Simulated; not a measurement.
# Li2AgPd: a trial structure relaxed, part 2 of 3

Aim: relax a trial structure of Li2AgPd and see where it ends.

DFT PBE, scalar-relativistic, plane waves, PAW. Earlier steps stand in the parts before.

## 3. A loose first relaxation

File input.yaml:

```yaml
crystal:
  lattice:
    - [3.32390423, 0.0, 0.0]
    - [0.0, 3.32390423, 0.0]
    - [0.0, 0.0, 5.64231383]
  atoms:
    - { symbol: Li, position: [0.0, 0.5, 0.116091] }
    - { symbol: Li, position: [0.5, 0.0, 0.116091] }
    - { symbol: Ag, position: [0.0, 0.0, 0.42866347] }
    - { symbol: Pd, position: [0.0, 0.0, 0.82177951] }
basis:
  ecutwfc: 420
kpoints:
  mp_grid: { grid: [6, 6, 4] }
hamiltonian:
  xc: pbe
scf:
  occupations: { method: gaussian, width: 0.1 }
  lower_state_search: "off"
output:
  forces: true
  stress: true
  eigenvalues: true
relax:
  adjacent_minimum: "off"
  f_tol: 0.04
  max_steps: 70
  cell: { stress_tol: 0.4 }
```

Launch:

```
> dft run input.yaml --threads 1 --pin off --max-ram 2560MiB --backend cpu --events-out ev --progress --plain --runs-dir out
```

The program printed:

```text
Warning: RAYON_NUM_THREADS=1 ignored (pool sized by the plan → 1); use --threads N
Engine: dft, x86_64-unknown-linux-gnu
Pseudopotentials: kind: paw
Pseudopotential: Li, paw, valence charge 3, recommended cutoff 420 eV (normal), Li.paw
Pseudopotential: Ag, paw, valence charge 19, recommended cutoff 420 eV (normal), Ag.paw
Pseudopotential: Pd, paw, valence charge 18, recommended cutoff 420 eV (normal), Pd.paw
Functional definition: PBE
  parameter kappa = 0.804
  parameter beta = 0.06672455060314922
  exchange = pbe_x(kappa = kappa, mu = beta*pi^2/3)
  correlation = pbe_c(beta = beta)
Crystal: 4 atoms, lattice volume = 62.338 Å³
Basis set: ecut = 420 eV, 1243 PW (Γ), exchange–correlation on 48×48×80 points (8 copies of the dense FFT grid, shifted against one another)
Bands: 26, of which v1, the nominal top of the filled ones, is band 22 counted from 1 (21 counted from 0)
Symmetry: 8 space group operations
Space group: P4mm (ITA 99), of the structure as read, at distance tolerance 4.0e-5 Å
k-points: 30 of 144 (time reversal used)
Non-local potential: Li, projectors of the file, l = 0: 3, l = 1: 2, l = 2: 1
Non-local potential: Ag, projectors of the file, l = 0: 3, l = 1: 2, l = 2: 2, l = 3: 1
Non-local potential: Pd, projectors of the file, l = 0: 2, l = 1: 2, l = 2: 2, l = 3: 1
PAW form: soft (Blöchl's): semilocal exchange-correlation on the pseudo side does not see the compensation charge
PAW one-centre angular grid: Li, 110 points (default); XC on 64 Gauss nodes
PAW one-centre angular grid: Ag, 590 points (default); XC on 64 Gauss nodes
PAW one-centre angular grid: Pd, 590 points (default); XC on 64 Gauss nodes
Initial density: superposition of atomic densities (neutral atoms: chi_scale 0, normalization atom), corrected by the library's trained network
Initial wavefunctions: pseudopotential atomic-orbital guess
Functional: x = pbe(κ = 0.804, μ = 0.2195149727645171), c = pbe(β = 0.06672455060314922)
SCF iter   1: F=—  HF=-14970.581383 eV  |F-HF|=—  |Δ(HF+E_count)|=         —  Δρ=6.53e-3  dr2=6.22e-2  ethr=1.77e-3  ⟨swp⟩=5.5  Hψ=3157  notcnv=0
preconditioner: auto → LDOS  [metal: Δε(μ)=0.036 eV  Ē_g=7.283 eV  σ=0.100 eV  W_gap=0.20  n_scr=16 (ndim 8)  ℏωp=22.6 eV  f_vac=0.020  D(μ)=1.52/eV (n_scr^D=6)  β→1.0]
SCF iter   2: F=—  HF=-14970.572660 eV  |F-HF|=—  |Δ(HF+E_count)|=   8.72e-3  Δρ=4.30e-3  dr2=1.69e-2  ethr=1.45e-4  ⟨swp⟩=2.0  Hψ=1276  notcnv=0  defer=7
SCF iter   3: F=—  HF=-14970.571308 eV  |F-HF|=—  |Δ(HF+E_count)|=   1.35e-3  Δρ=2.47e-3  dr2=6.38e-3  ethr=3.93e-5  ⟨swp⟩=2.1  Hψ=1257  notcnv=0  defer=7
SCF iter   4: F=—  HF=-14970.570133 eV  |F-HF|=—  |Δ(HF+E_count)|=   1.18e-3  Δρ=7.13e-4  dr2=8.16e-4  ethr=1.48e-5  ⟨swp⟩=2.0  Hψ=920  notcnv=0  defer=7
SCF iter   5: F=—  HF=-14970.569976 eV  |F-HF|=—  |Δ(HF+E_count)|=   1.57e-4  Δρ=2.09e-4  dr2=6.86e-5  ethr=1.90e-6  ⟨swp⟩=2.0  Hψ=928  notcnv=0  defer=7
SCF iter   6: F=—  HF=-14970.569927 eV  |F-HF|=—  |Δ(HF+E_count)|=   4.87e-5  Δρ=5.20e-5  dr2=1.73e-6  ethr=1.59e-7  ⟨swp⟩=2.0  Hψ=1106  notcnv=0  defer=7
SCF iter   7: F=—  HF=-14970.569927 eV  |F-HF|=—  |Δ(HF+E_count)|=   1.23e-7  Δρ=1.46e-5  dr2=1.61e-7  ethr=4.02e-9  ⟨swp⟩=2.0  Hψ=1110  notcnv=0  defer=7
SCF iter   8: F=-14970.569927 eV  HF=-14970.569927 eV  |F-HF|=1.90e-9  |Δ(HF+E_count)|=   1.97e-8  Δρ=3.76e-6  dr2=1.11e-8  ethr=2.33e-10  ⟨swp⟩=5.7  Hψ=2770  notcnv=0
SCF 1 converged in 8 iterations: F = -14970.569927 eV  dr2 = 1.11e-8
relax step   1: F+E_penalty+E_count = -14970.56992712 eV  Δ(F+E_penalty+E_count) = +0.000e0 eV  max|allowed force component| = 4.727e0 eV/Å  Δτ_max = 0.0000 Å  P = +17.982 GPa  Ω = 62.338 Å³  (8 SCF iters, dr2 threshold 1.00e-7 eV, accepted)
Crystal: 4 atoms, lattice volume = 67.893 Å³
Basis set: ecut = 420 eV, 1343 PW (Γ), exchange–correlation on 48×48×80 points (8 copies of the dense FFT grid, shifted against one another)
Initial density: handed on by an earlier stage of this run
Initial wavefunctions: those handed on with the density
iter 1 solved again at ethr=1.34e-3 eV; its pass at ethr=3.10e-3 eV (dr2=5.77e-1 eV) is discarded
SCF iter   1: F=—  HF=-14971.572177 eV  |F-HF|=—  |Δ(HF+E_count)|=         —  Δρ=1.88e-2  dr2=5.89e-1  ethr=1.34e-3  ⟨swp⟩=1.0  Hψ=3810  notcnv=0
preconditioner: auto → LDOS  [metal: Δε(μ)=0.030 eV  Ē_g=6.965 eV  σ=0.100 eV  W_gap=0.17  n_scr=16 (ndim 8)  ℏωp=21.6 eV  f_vac=0.031  D(μ)=1.83/eV (n_scr^D=16)  β→1.0]
SCF iter   2: F=—  HF=-14971.548125 eV  |F-HF|=—  |Δ(HF+E_count)|=   2.41e-2  Δρ=1.70e-2  dr2=4.55e-1  ethr=1.34e-3  ⟨swp⟩=2.5  Hψ=1290  notcnv=0
SCF iter   3: F=—  HF=-14971.454895 eV  |F-HF|=—  |Δ(HF+E_count)|=   9.32e-2  Δρ=3.23e-3  dr2=9.64e-3  ethr=1.06e-3  ⟨swp⟩=2.0  Hψ=1473  notcnv=0  defer=11
SCF iter   4: F=—  HF=-14971.454572 eV  |F-HF|=—  |Δ(HF+E_count)|=   3.24e-4  Δρ=1.05e-3  dr2=1.12e-3  ethr=2.24e-5  ⟨swp⟩=1.5  Hψ=820  notcnv=0  defer=11
SCF iter   5: F=—  HF=-14971.454597 eV  |F-HF|=—  |Δ(HF+E_count)|=   2.49e-5  Δρ=5.05e-4  dr2=1.47e-4  ethr=2.61e-6  ⟨swp⟩=2.1  Hψ=1144  notcnv=0  defer=11
SCF iter   6: F=—  HF=-14971.454601 eV  |F-HF|=—  |Δ(HF+E_count)|=   4.35e-6  Δρ=1.21e-4  dr2=1.04e-5  ethr=3.42e-7  ⟨swp⟩=2.1  Hψ=1340  notcnv=0  defer=11
SCF iter   7: F=—  HF=-14971.454604 eV  |F-HF|=—  |Δ(HF+E_count)|=   2.67e-6  Δρ=2.94e-5  dr2=6.01e-7  ethr=2.43e-8  ⟨swp⟩=2.0  Hψ=1104  notcnv=0  defer=11
SCF iter   8: F=-14971.454604 eV  HF=-14971.454604 eV  |F-HF|=5.08e-8  |Δ(HF+E_count)|=   5.67e-8  Δρ=1.30e-5  dr2=1.16e-7  ethr=9.30e-10  ⟨swp⟩=6.1  Hψ=3065  notcnv=0
SCF 2 converged in 8 iterations: F = -14971.454604 eV  dr2 = 1.16e-7
relax step   2: F+E_penalty+E_count = -14971.45460355 eV  Δ(F+E_penalty+E_count) = -8.847e-1 eV  max|allowed force component| = 4.757e-1 eV/Å  Δτ_max = 0.0844 Å  P = +7.490 GPa  Ω = 67.893 Å³  energy of the carried Pulay correction = -1.366e-3 eV  (8 SCF iters, dr2 threshold 4.00e-7 eV, accepted)
Crystal: 4 atoms, lattice volume = 75.177 Å³
Basis set: ecut = 420 eV, 1497 PW (Γ), exchange–correlation on 48×48×80 points (8 copies of the dense FFT grid, shifted against one another)
iter 1 solved again at ethr=1.92e-3 eV; its pass at ethr=3.10e-3 eV (dr2=8.27e-1 eV) is discarded
SCF iter   1: F=—  HF=-14971.829799 eV  |F-HF|=—  |Δ(HF+E_count)|=         —  Δρ=1.79e-2  dr2=8.37e-1  ethr=1.92e-3  ⟨swp⟩=1.0  Hψ=3810  notcnv=0
preconditioner: auto → LDOS  [insulator: Δε(μ)=0.193 eV  Ē_g=6.642 eV  σ=0.100 eV  W_gap=0.80  n_scr=16 (ndim 8)  ℏωp=20.5 eV  f_vac=0.045  D(μ)=0.82/eV (n_scr^D=2)  ε∞_Penn≈10.6  β→1.0]
SCF iter   2: F=—  HF=-14971.962410 eV  |F-HF|=—  |Δ(HF+E_count)|=   1.33e-1  Δρ=3.03e-2  dr2=1.61e0  ethr=1.92e-3  ⟨swp⟩=3.0  Hψ=1368  notcnv=0  defer=1
SCF iter   3: F=—  HF=-14971.709031 eV  |F-HF|=—  |Δ(HF+E_count)|=   2.53e-1  Δρ=1.10e-2  dr2=2.07e-1  ethr=1.92e-3  ⟨swp⟩=2.9  Hψ=1446  notcnv=0  defer=9
SCF iter   4: F=—  HF=-14971.675984 eV  |F-HF|=—  |Δ(HF+E_count)|=   3.30e-2  Δρ=3.57e-3  dr2=1.46e-2  ethr=4.81e-4  ⟨swp⟩=2.0  Hψ=1249  notcnv=0  defer=10
SCF iter   5: F=—  HF=-14971.672627 eV  |F-HF|=—  |Δ(HF+E_count)|=   3.36e-3  Δρ=5.02e-4  dr2=1.50e-4  ethr=3.38e-5  ⟨swp⟩=2.0  Hψ=1157  notcnv=0  defer=10
SCF iter   6: F=—  HF=-14971.672682 eV  |F-HF|=—  |Δ(HF+E_count)|=   5.44e-5  Δρ=1.06e-4  dr2=9.76e-6  ethr=3.49e-7  ⟨swp⟩=2.1  Hψ=1098  notcnv=0  defer=10
SCF iter   7: F=-14971.672684 eV  HF=-14971.672684 eV  |F-HF|=1.54e-7  |Δ(HF+E_count)|=   2.71e-6  Δρ=2.30e-5  dr2=3.67e-7  ethr=9.30e-10  ⟨swp⟩=5.0  Hψ=3542  notcnv=0
SCF 3 converged in 7 iterations: F = -14971.672684 eV  dr2 = 3.67e-7
relax step   3: F+E_penalty+E_count = -14971.67268427 eV  Δ(F+E_penalty+E_count) = -2.181e-1 eV  max|allowed force component| = 3.471e-1 eV/Å  Δτ_max = 0.0194 Å  P = +2.750 GPa  Ω = 75.177 Å³  energy of the carried Pulay correction = -2.992e-3 eV  (7 SCF iters, dr2 threshold 4.00e-7 eV, accepted)
[... from here on, the SCF cycles and remarks between the steps are left out ...]
relax step   4: F+E_penalty+E_count = -14971.74267228 eV  Δ(F+E_penalty+E_count) = -6.999e-2 eV  max|allowed force component| = 2.152e-1 eV/Å  Δτ_max = 0.0290 Å  P = +0.145 GPa  Ω = 82.060 Å³  energy of the carried Pulay correction = -4.379e-3 eV  (8 SCF iters, dr2 threshold 4.00e-7 eV, accepted)
relax step   5: F+E_penalty+E_count = -14971.75890433 eV  Δ(F+E_penalty+E_count) = -1.623e-2 eV  max|allowed force component| = 1.317e-1 eV/Å  Δτ_max = 0.0365 Å  P = -0.702 GPa  Ω = 85.632 Å³  energy of the carried Pulay correction = -5.049e-3 eV  (8 SCF iters, dr2 threshold 4.00e-7 eV, accepted)
relax step   6: F+E_penalty+E_count = -14971.77028396 eV  Δ(F+E_penalty+E_count) = -1.138e-2 eV  max|allowed force component| = 4.625e-2 eV/Å  Δτ_max = 0.0347 Å  P = +0.014 GPa  Ω = 85.419 Å³  energy of the carried Pulay correction = -5.010e-3 eV  (7 SCF iters, dr2 threshold 4.00e-7 eV, accepted)
relax step   7: F+E_penalty+E_count = -14971.77086972 eV  Δ(F+E_penalty+E_count) = -5.858e-4 eV  max|allowed force component| = 7.123e-3 eV/Å  Δτ_max = 0.0143 Å  P = -0.060 GPa  Ω = 85.919 Å³  energy of the carried Pulay correction = -5.101e-3 eV  (7 SCF iters, dr2 threshold 1.34e-7 eV, accepted)
relax step   8: F+E_penalty+E_count = -14971.83266476 eV  Δ(F+E_penalty+E_count) = -6.180e-2 eV  max|allowed force component| = 6.207e-3 eV/Å  Δτ_max = 0.0000 Å  P = +1.379 GPa  Ω = 85.919 Å³  stress off target by 1.92e0 GPa  SCF on the basis re-selected at this cell (its energy is not comparable with the rows above)  (8 SCF iters)
relax step   9: F+E_penalty+E_count = -14971.92819340 eV  Δ(F+E_penalty+E_count) = -9.553e-2 eV  max|allowed force component| = 1.509e-1 eV/Å  Δτ_max = 0.0763 Å  P = +2.294 GPa  Ω = 88.833 Å³  energy of the carried Pulay correction = -4.292e-4 eV  (8 SCF iters, dr2 threshold 4.00e-7 eV, accepted)
relax step  10: F+E_penalty+E_count = -14972.01714866 eV  Δ(F+E_penalty+E_count) = -8.896e-2 eV  max|allowed force component| = 5.722e-2 eV/Å  Δτ_max = 0.0343 Å  P = +1.612 GPa  Ω = 94.162 Å³  energy of the carried Pulay correction = -1.686e-3 eV  (7 SCF iters, dr2 threshold 4.00e-7 eV, accepted)
relax step  11: F+E_penalty+E_count = -14972.03819600 eV  Δ(F+E_penalty+E_count) = -2.105e-2 eV  max|allowed force component| = 5.081e-1 eV/Å  Δτ_max = 0.0845 Å  P = -0.089 GPa  Ω = 102.679 Å³  energy of the carried Pulay correction = -4.548e-3 eV  (8 SCF iters, dr2 threshold 4.00e-7 eV, accepted)
relax step  12: F+E_penalty+E_count = -14972.06381781 eV  Δ(F+E_penalty+E_count) = -2.562e-2 eV  max|allowed force component| = 8.471e-2 eV/Å  Δτ_max = 0.0542 Å  P = -0.248 GPa  Ω = 102.711 Å³  energy of the carried Pulay correction = -4.539e-3 eV  (7 SCF iters, dr2 threshold 4.00e-7 eV, accepted)
relax step  13: F+E_penalty+E_count = -14972.04304986 eV  Δ(F+E_penalty+E_count) = +2.077e-2 eV  max|allowed force component| = 1.538e-1 eV/Å  Δτ_max = 0.0234 Å  P = +0.957 GPa  Ω = 100.721 Å³  energy of the carried Pulay correction = -3.826e-3 eV  (7 SCF iters, dr2 threshold 4.00e-7 eV, rejected (line search))
relax step  14: F+E_penalty+E_count = -14972.06535935 eV  Δ(F+E_penalty+E_count) = -1.542e-3 eV  max|allowed force component| = 4.342e-3 eV/Å  Δτ_max = 0.0109 Å  P = -0.003 GPa  Ω = 102.102 Å³  energy of the carried Pulay correction = -4.332e-3 eV  (9 SCF iters, accepted)
relax step  15: F+E_penalty+E_count = -14972.08522233 eV  Δ(F+E_penalty+E_count) = -1.986e-2 eV  max|allowed force component| = 4.363e-3 eV/Å  Δτ_max = 0.0000 Å  P = +0.413 GPa  Ω = 102.102 Å³  stress off target by 6.10e-1 GPa  SCF on the basis re-selected at this cell (its energy is not comparable with the rows above)  (8 SCF iters)
relax step  16: F+E_penalty+E_count = -14972.09276992 eV  Δ(F+E_penalty+E_count) = -7.548e-3 eV  max|allowed force component| = 3.785e-3 eV/Å  Δτ_max = 0.0142 Å  P = +0.123 GPa  Ω = 104.806 Å³  energy of the carried Pulay correction = -3.755e-4 eV  (7 SCF iters, dr2 threshold 4.00e-7 eV, accepted)
Basis set: ecut = 420 eV, 2065 PW (Γ), exchange–correlation on 60×60×72 points (8 copies of the dense FFT grid, shifted against one another)
iter 1 solved again at ethr=8.46e-8 eV; its pass at ethr=3.10e-3 eV (dr2=3.64e-5 eV) is discarded
SCF iter   1: F=—  HF=-14972.092173 eV  |F-HF|=—  |Δ(HF+E_count)|=         —  Δρ=1.28e-4  dr2=1.15e-6  ethr=8.46e-8  ⟨swp⟩=3.2  Hψ=5003  notcnv=0
preconditioner: auto → LDOS  [insulator: Δε(μ)=0.115 eV  Ē_g=5.743 eV  σ=0.100 eV  W_gap=0.56  n_scr=28 (ndim 8)  ℏωp=17.4 eV  f_vac=0.226  D(μ)=1.72/eV (n_scr^D=6)  ε∞_Penn≈10.2  β→1.0]
SCF iter   2: F=—  HF=-14972.093059 eV  |F-HF|=—  |Δ(HF+E_count)|=   8.86e-4  Δρ=3.99e-5  dr2=1.59e-6  ethr=2.68e-9  ⟨swp⟩=2.6  Hψ=1495  notcnv=0
SCF iter   3: F=—  HF=-14972.093059 eV  |F-HF|=—  |Δ(HF+E_count)|=   1.90e-7  Δρ=1.66e-5  dr2=3.41e-7  ethr=2.68e-9  ⟨swp⟩=2.0  Hψ=1425  notcnv=0
SCF iter   4: F=—  HF=-14972.093059 eV  |F-HF|=—  |Δ(HF+E_count)|=   3.42e-8  Δρ=3.16e-6  dr2=3.76e-8  ethr=7.94e-10  ⟨swp⟩=2.2  Hψ=1199  notcnv=0
SCF iter   5: F=—  HF=-14972.093059 eV  |F-HF|=—  |Δ(HF+E_count)|=   4.16e-8  Δρ=4.39e-6  dr2=2.25e-8  ethr=8.74e-11  ⟨swp⟩=2.0  Hψ=1126  notcnv=0
SCF iter   6: F=-14972.093059 eV  HF=-14972.093059 eV  |F-HF|=1.60e-8  |Δ(HF+E_count)|=   1.81e-8  Δρ=1.29e-6  dr2=1.43e-9  ethr=5.95e-12  ⟨swp⟩=3.0  Hψ=3354  notcnv=0
SCF 17 converged in 6 iterations: F = -14972.093059 eV  dr2 = 1.43e-9
relax step  17: F+E_penalty+E_count = -14972.09305876 eV  Δ(F+E_penalty+E_count) = -2.888e-4 eV  max|allowed force component| = 3.865e-3 eV/Å  Δτ_max = 0.0000 Å  P = +0.115 GPa  Ω = 104.806 Å³  stress off target by 1.86e-1 GPa  SCF on the basis re-selected at this cell (its energy is not comparable with the rows above)  (6 SCF iters)
basis re-selected at this cell: Δ(F+E_penalty+E_count) = -2.888e-4 eV, ΔP = -0.009 GPa vs the last step (what re-selecting the basis moved, of the pressure what is left beyond the Pulay correction that the steps carried, after the strain that the cell walked since its last selection, with what the two solves' SCF thresholds leave and, on support functions, any second-order correction that the steps lacked; it is no measure of the basis error at this ecutwfc). The dense FFT grid was sized anew with the basis: this SCF ran on 30×30×36 points, the steps before it on 30×30×40, so part of this shift can come from that change (see relax.cell in the input reference). This SCF's stress stands 1.86e-1 GPa from its target on what of the cell is left free (relax.cell.stress_tol is 4.00e-1 GPa) and its largest allowed force component is 3.87e-3 eV/Å (relax.f_tol is 4.00e-2 eV/Å): within both
SCF converged after 6 iterations
Free energy (F): -14972.093059 eV
Harris-Foulkes:  -14972.093059 eV  (|F-HF|=1.60e-8)
Internal energy: -14972.084455 eV  (E = F + TS)
E sigma→0 (E₀):  -14972.088757 eV
Entropy (-TS):   -0.008604 eV (-2.151 meV/atom)
Fermi energy:    4.622980 eV
--- Per-component energies (eV) ---
  E_band       = -1028.431537
  E_kinetic    = 1090.092231
  E_local      = -7895.966480  (includes V_loc(G=0)·N_el)
  E_nonlocal   = 231.434586
  E_hartree    = 3394.618885
  E_xc         = -373.392021
  E_vxc        = -471.618223  (∫ρ·V_xc dr)
  E_paw        = -7696.936114  (= ΣΔE_a)
  E_vpaw       = -771.615478  (= ΣTr[D̂ρ^β])
  E_aug_tail   = 0.000522  (compensation charges beyond the density's cutoff)
  E_ewald      = -3721.936064
  E_smearing   = -0.008604  (= −TS)
  E_closure    = -0.000000  (closes the sum)
  Σ components = -14972.093059   (vs F -14972.093059, Δ=0.00e0)
--- Forces (eV/Å), atoms counted from 1 ---
  atom   1  Li    -0.00000000    -0.00000000    -0.00352544
  atom   2  Li     0.00000000    -0.00000000    -0.00352544
  atom   3  Ag     0.00000000    -0.00000000     0.00386690
  atom   4  Pd     0.00000000     0.00000000     0.00318985
  max |Σ_I F_I| component: 5.87e-6 eV/Å
--- Stress (GPa, compression-positive) ---
        0.185900       0.000000       0.000000
        0.000000       0.185900      -0.000000
        0.000000      -0.000000      -0.028005
  P = ⅓ Tr σ = 0.1146 GPa (1.146 kbar)
--- Band table (eV; the first three rows and the last of 30) ---
  k-point 0: bands = ["-87.0022", "-78.7903", "-50.5168", "-50.4704", "-50.4704", "-44.6362", "-44.5278", "-44.5278", "-41.5818", "-41.5734", "-0.4357", "0.2776", "0.2776", "0.5161", "0.7615", "0.9030", "2.5830", "2.5851", "3.0055", "3.1082", "3.1082", "6.2438", "7.2018", "7.2018", "7.3091", "10.0966"]
  k-point 1: bands = ["-87.0022", "-78.7903", "-50.5159", "-50.4704", "-50.4704", "-44.6380", "-44.5279", "-44.5279", "-41.5818", "-41.5734", "-0.0533", "0.3928", "0.3928", "0.5202", "0.7670", "1.0743", "2.4402", "2.5741", "2.8151", "2.8151", "2.9967", "4.1292", "7.6908", "7.6908", "9.7111", "10.3028"]
  k-point 2: bands = ["-87.0022", "-78.7903", "-50.5150", "-50.4704", "-50.4704", "-44.6397", "-44.5279", "-44.5279", "-41.5818", "-41.5734", "0.4279", "0.5244", "0.5307", "0.5307", "0.7724", "1.6552", "2.2395", "2.4991", "2.5224", "2.5224", "2.5651", "2.9878", "8.3319", "8.3319", "10.4846", "10.6382"]
  k-point 29: bands = ["-87.0022", "-78.7903", "-50.5149", "-50.4706", "-50.4706", "-44.6387", "-44.5303", "-44.5303", "-41.5754", "-41.5754", "0.4687", "0.5025", "0.5025", "0.6025", "0.7792", "2.3459", "2.5015", "2.5145", "2.5145", "2.8938", "3.2736", "4.8400", "6.7531", "6.7531", "6.8825", "7.2344"]
--- Relaxed structure (14 steps of the walk, 13 accepted, 3 SCFs on fresh bases) ---
  F+E_penalty+E_count = -14972.09305876 eV   max|allowed force component| = 3.865e-3 eV/Å   (the final SCF, on the basis selected at the relaxed cell)
  cell:  # Å, volume = 104.8061 Å³
    - [4.419028339399717, -1.2915985850886322e-33, -2.4015661191491756e-32]
    - [0.0, 4.419028339399717, 0.0]
    - [-4.0766486607632554e-32, 0.0, 5.367019325332749]
  atoms:
    - { symbol: Li, position: [-5.468257384225096e-34, 0.5, 0.09578509119567993] }
    - { symbol: Li, position: [0.5, 2.5827072896162646e-67, 0.09578509119567993] }
    - { symbol: Ag, position: [2.9731386175157642e-33, -1.3177747429038154e-82, 0.399318196587833] }
    - { symbol: Pd, position: [-3.80605199392091e-33, 0.0, 0.8917366010208072] }
```

Wall time 70 s (1 thread of Intel Xeon Platinum 8488C (Sapphire Rapids), shared host); peak memory 0.45 GiB.

The steps of the relaxation:

| step | E - E(step 1) (eV/cell) | largest force component (eV/Å) | pressure (GPa) | volume (Å³) |
| --- | --- | --- | --- | --- |
| 1 | 0.0000 | 4.7271 | 17.98 | 62.34 |
| 2 | -0.8847 | 0.4757 | 7.49 | 67.89 |
| 3 | -1.1028 | 0.3471 | 2.75 | 75.18 |
| 4 | -1.1727 | 0.2152 | 0.14 | 82.06 |
| 5 | -1.1890 | 0.1318 | -0.70 | 85.63 |
| 6 | -1.2004 | 0.0462 | 0.01 | 85.42 |
| 7 | -1.2009 | 0.0071 | -0.06 | 85.92 |
| 8 | -1.2627 | 0.0062 | 1.38 | 85.92 |
| 9 | -1.3583 | 0.1509 | 2.29 | 88.83 |
| 10 | -1.4472 | 0.0572 | 1.61 | 94.16 |
| 11 | -1.4683 | 0.5081 | -0.09 | 102.68 |
| 12 | -1.4939 | 0.0847 | -0.25 | 102.71 |
| 13 | -1.4731 | 0.1538 | 0.96 | 100.72 |
| 14 | -1.4954 | 0.0043 | 0.00 | 102.10 |
| 15 | -1.5153 | 0.0044 | 0.41 | 102.10 |
| 16 | -1.5228 | 0.0038 | 0.12 | 104.81 |
| 17 | -1.5231 | 0.0039 | 0.11 | 104.81 |

Step 1 is the start. Steps 8, 15, 17 each repeat the geometry before them on a plane-wave basis chosen anew, so the energy can jump there without any move. Step 13 was tried and not accepted.

|  | before | after | change |
| --- | --- | --- | --- |
| a (Å) | 3.324 | 4.419 | +32.9 % |
| b (Å) | 3.324 | 4.419 | +32.9 % |
| c (Å) | 5.642 | 5.367 | -4.9 % |
| volume (Å³/atom) | 15.58 | 26.20 | +68.1 % |
| shortest distance (Å) | 2.218 | 2.466 | +11.2 % |
| space group (0.01 Å) | P4mm | P4mm | same |

Forces and stress were held to the start's 8 operations: a distortion of lower symmetry was not tested.

## 4. Spin check on a coarse mesh

File input.yaml:

```yaml
crystal:
  lattice:
    - [4.4190283394, 0.0, 0.0]
    - [0.0, 4.4190283394, 0.0]
    - [0.0, 0.0, 5.3670193253]
  atoms:
    - { symbol: Li, position: [0.0, 0.5, 0.0957850912] }
    - { symbol: Li, position: [0.5, 0.0, 0.0957850912] }
    - { symbol: Ag, position: [0.0, 0.0, 0.3993181966] }
    - { symbol: Pd, position: [0.0, 0.0, 0.891736601], spin: 1.0 }
basis:
  ecutwfc: 420
kpoints:
  mp_grid: { grid: [4, 4, 4] }
hamiltonian:
  xc: pbe
scf:
  occupations: { method: gaussian, width: 0.1 }
  lower_state_search: "off"
output:
  forces: true
  stress: true
  eigenvalues: true
  populations: true
magnetization:
  spin_polarized: true
```

Launch:

```
> dft run input.yaml --threads 1 --pin off --max-ram 2560MiB --backend cpu --events-out ev --progress --plain --runs-dir out
```

The program printed, shortened:

```text
[...]
SCF converged after 16 iterations
Magnetization: 0.0000 μB (21.5000 up, 21.5000 down)
Absolute magnetization: 0.0000 μB (∫|ρ↑−ρ↓|, with the PAW one-centre terms)
Spin contamination: 0.0000 ħ² per cell (⟨S²⟩ above its minimum at these occupations)
[...]
        0.000000       0.249166       0.000000
        0.000000       0.000000      -0.350758
  P = ⅓ Tr σ = 0.0492 GPa (0.492 kbar)
--- Band table (eV; the first three rows and the last of 36) ---
[... band rows left out ...]
[...]
--- Löwdin populations: 4 sites ---
  site symbol       q [e]    m [muB]
     0     Li      2.7449     0.0000
     1     Li      2.7449     0.0000
     2     Ag     19.2371     0.0000
     3     Pd     17.7441     0.0000
  spilling = 0.012304 (of n_electrons = 43.000000)
```

Wall time 9.3 s (1 thread of Intel Xeon Platinum 8488C (Sapphire Rapids), shared host); peak memory 0.41 GiB.

By site:

```
atom  Löwdin electrons
 Li1              2.75
 Li2              2.75
 Ag3             19.24
 Pd4             17.74
```

The Löwdin counts miss 0.53 of the 43 electrons, which the atomic orbitals do not span, so they are no charges.

The same cell is solved with trial moments on Pd. The largest site moment that stays is 0.00 μB and the cell's total 0.00 μB. The workflow keeps spin only above 0.25 μB on a site, so the next run goes without spin.

(Continued in part 3 of 3.)
